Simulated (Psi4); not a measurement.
# SiNHF3 (SMILES [NH][Si](F)(F)F) at UB2PLYP/6-31G(d) (density fitting for correlation, spherical functions)

Aim: the vertical ionisation energy of SiNHF3 at UB2PLYP/6-31G* (density fitting for correlation, spherical functions), from 2 runs. 

The results are computed with Psi4 1.11.

### 1 The molecule

SiNHF3: 6 atoms, total charge 0, spin state doublet. SMILES: `[NH][Si](F)(F)F`. The shape is that of a PBE0-D4/def2-TZVP optimisation.

Bond lengths: N1–Si2 1.723 Å, Si2–F3 1.568 Å, Si2–F4 1.573 Å, Si2–F5 1.573 Å, N1–H6 1.021 Å. Angles: N1–Si2–F3 109.4°, N1–Si2–F4 111.5°, N1–Si2–F5 111.4°, F3–Si2–F4 107.8°, F3–Si2–F5 107.8°, F4–Si2–F5 108.9°, Si2–N1–H6 114.3°.

### 2 A single-point energy at UB2PLYP/6-31G(d) (density fitting for correlation, spherical functions)

The input, f3hnsi.xyz:

```xyz
6
F3HNSi
N     -0.974500     0.604600     0.713900
Si     0.193600    -0.089600    -0.346100
F     -0.087100     0.387600    -1.812600
F      0.123100    -1.661400    -0.330200
F      1.652300     0.359600     0.035600
H     -0.865300     0.335400     1.693200
```

The input, f3hnsi_ase.py:

```python
import numpy as np
from ase.calculators.psi4 import Psi4
from ase.io import read

a = read('f3hnsi.xyz')
calc = Psi4(atoms=a, method='b2plyp', basis='6-31G*', memory='2200MB', num_threads=1, charge=0, multiplicity=2, label='calc', reference='uks')
calc.psi4.set_options({'puream': True, 'e_convergence': 1e-09, 'd_convergence': 1e-08, 'scf_type': 'pk', 'dft_radial_points': 99, 'dft_spherical_points': 590, 'num_frozen_docc': 9, 'maxiter': 100})
a.calc = calc

print(f'energy: {a.get_potential_energy():.6f} eV')
```

Started as:

```sh
python f3hnsi_ase.py
```

calc.dat:

```text
[...]
  Running in c1 symmetry.
[...]
  Nuclear repulsion =  256.064953319374581
[...]
  Multiplicity = 2
[...]
  Nalpha       = 25
  Nbeta        = 24
[...]
    Number of basis functions: 76
[...]
   @UKS iter   1:  -643.73089799721811   -8.14424e-01   7.69754e-03 DIIS/ADIIS
[...]
   @UKS iter  12:  -643.85424718747561   -9.43601e-12   8.34571e-09 DIIS
[...]
   @S^2 Observed:                7.537823500E-01
[...]
    Orbital Energies [Eh]
    ---------------------
    Alpha Occupied:
       1A    -67.368020     2A    -25.388951     3A    -25.388915
       4A    -25.382735     5A    -14.904713     6A     -5.754876
       7A     -4.010904     8A     -4.010585     9A     -4.008312
      10A     -1.404668    11A     -1.377650    12A     -1.373367
      13A     -1.011458    14A     -0.690688    15A     -0.619756
      16A     -0.618494    17A     -0.602721    18A     -0.563954
      19A     -0.563327    20A     -0.546994    21A     -0.542976
      22A     -0.526418    23A     -0.520626    24A     -0.437680
      25A     -0.410832
    Alpha Virtual:
[...]
  @UKS Final Energy:  -643.85424718747561
   => Energetics <=
    Nuclear Repulsion Energy =            256.0649533193745810
    One-Electron Energy =               -1403.8723140207960114
    Two-Electron Energy =                 532.5468045516181519
    DFT Exchange-Correlation Energy =     -28.5936910376722793
    Empirical Dispersion Energy =           0.0000000000000000
    VV10 Nonlocal Energy =                  0.0000000000000000
    Total Energy =                       -643.8542471874756075
[...]
 Multipole Moments:
 ------------------------------------------------------------------------------------
     Multipole            Electronic (a.u.)      Nuclear  (a.u.)        Total (a.u.)
 ------------------------------------------------------------------------------------
 L = 1.  Multiply by 2.5417464519 to convert [e a0] to [Debye]
 Dipole X            :          1.9464899           -1.9662838           -0.0197938
 Dipole Y            :         -1.0955479            0.9656641           -0.1298838
 Dipole Z            :         -2.0893730            2.8531713            0.7637983
 Magnitude           :                                                    0.7750157
[...]
```

On the terminal:

```text
energy: -17526.525026 eV
```

It took 20 s on 1 thread of Intel Xeon Platinum 8259CL at 2.50GHz (Skylake/Cascade Lake), shared host; peak memory 0.9 GiB.

### 3 The singlet cation at the same level

The input, f3hnsi.in:

```
memory 2200 mb

molecule geom {
  1 1
  N     -1.84153811     1.14252841     1.34907548
  Si     0.36585098    -0.16931946    -0.65403421
  F     -0.16459515     0.73245785    -3.42531757
  F      0.23262529    -3.13959098    -0.62398757
  F      3.12239448     0.67954551     0.06727425
  H     -1.63518002     0.63381414     3.19968427
  units au
  symmetry c1
}

set globals {
  reference            rks
  puream               true
  e_convergence        1e-09
  d_convergence        1e-08
  scf_type             pk
  dft_radial_points    99
  dft_spherical_points 590
  num_frozen_docc      9
}

result, w = energy('b2plyp/6-31G*', return_wfn=True)
```

Started as:

```sh
psi4 -n 1 f3hnsi.in f3hnsi.out
```

f3hnsi.out:

```text
[...]
  Running in c1 symmetry.
[...]
  Nuclear repulsion =  256.064953510434805
[...]
  Multiplicity = 1
[...]
  Nalpha       = 24
  Nbeta        = 24
[...]
    Number of basis functions: 76
[...]
   @RKS iter   1:  -643.25513537173867   -3.38661e-01   7.27333e-03 ADIIS/DIIS
[...]
   @RKS iter  14:  -643.37277662693691   -7.84439e-12   9.52957e-09 DIIS
[...]
    Orbital Energies [Eh]
    ---------------------
    Doubly Occupied:
       1A    -67.638421     2A    -25.626975     3A    -25.626569
       4A    -25.602282     5A    -15.365949     6A     -6.024873
       7A     -4.280862     8A     -4.279863     9A     -4.279202
      10A     -1.631927    11A     -1.606450    12A     -1.590581
      13A     -1.372013    14A     -0.983730    15A     -0.891527
      16A     -0.842394    17A     -0.838868    18A     -0.812455
      19A     -0.782050    20A     -0.781567    21A     -0.770215
      22A     -0.764958    23A     -0.746540    24A     -0.736792
[...]
  @RKS Final Energy:  -643.37277662693691
   => Energetics <=
    Nuclear Repulsion Energy =            256.0649535104348047
    One-Electron Energy =               -1390.7525427758996557
    Two-Electron Energy =                 519.7058418513103106
    DFT Exchange-Correlation Energy =     -28.3910292127824739
    Empirical Dispersion Energy =           0.0000000000000000
    VV10 Nonlocal Energy =                  0.0000000000000000
    Total Energy =                       -643.3727766269369113
[...]
 Multipole Moments:
 ------------------------------------------------------------------------------------
     Multipole            Electronic (a.u.)      Nuclear  (a.u.)        Total (a.u.)
 ------------------------------------------------------------------------------------
 L = 1.  Multiply by 2.5417464519 to convert [e a0] to [Debye]
 Dipole X            :          0.4775409           -1.9662838           -1.4887429
 Dipole Y            :         -0.2752554            0.9656641            0.6904086
 Dipole Z            :         -0.4672414            2.8531712            2.3859299
 Magnitude           :                                                    2.8958040
[...]
```

It took 14 s on 1 thread of Intel Xeon Platinum 8259CL at 2.50GHz (Skylake/Cascade Lake), shared host; peak memory 0.89 GiB.

### 4 Results

At UB2PLYP/6-31G* (density fitting for correlation, spherical functions), 9 core orbitals frozen:

| quantity | value |
| --- | --- |
| doublet SiNHF3: total energy | -644.08792 Eh |
| doublet SiNHF3: HOMO energy (SCF part's orbitals) (highest over α and β) | -10.42 eV |
| doublet SiNHF3: LUMO energy (SCF part's orbitals) (lowest over α and β) | -2.16 eV |
| doublet SiNHF3: ⟨S²⟩ | 0.754 |
| singlet cation: total energy | -643.60749 Eh |
| singlet cation: HOMO energy (SCF part's orbitals) | -20.05 eV |
| singlet cation: LUMO energy (SCF part's orbitals) | -14.18 eV |
| singlet cation: HOMO–LUMO gap (SCF part's orbitals) | 5.87 eV |
| vertical ionisation energy (to the singlet cation) | 13.073 eV |

**Reading.** Removing an electron at fixed nuclei costs 13.07 eV (1261 kJ/mol). Only the singlet of the ionised species was computed; a triplet could lie lower.
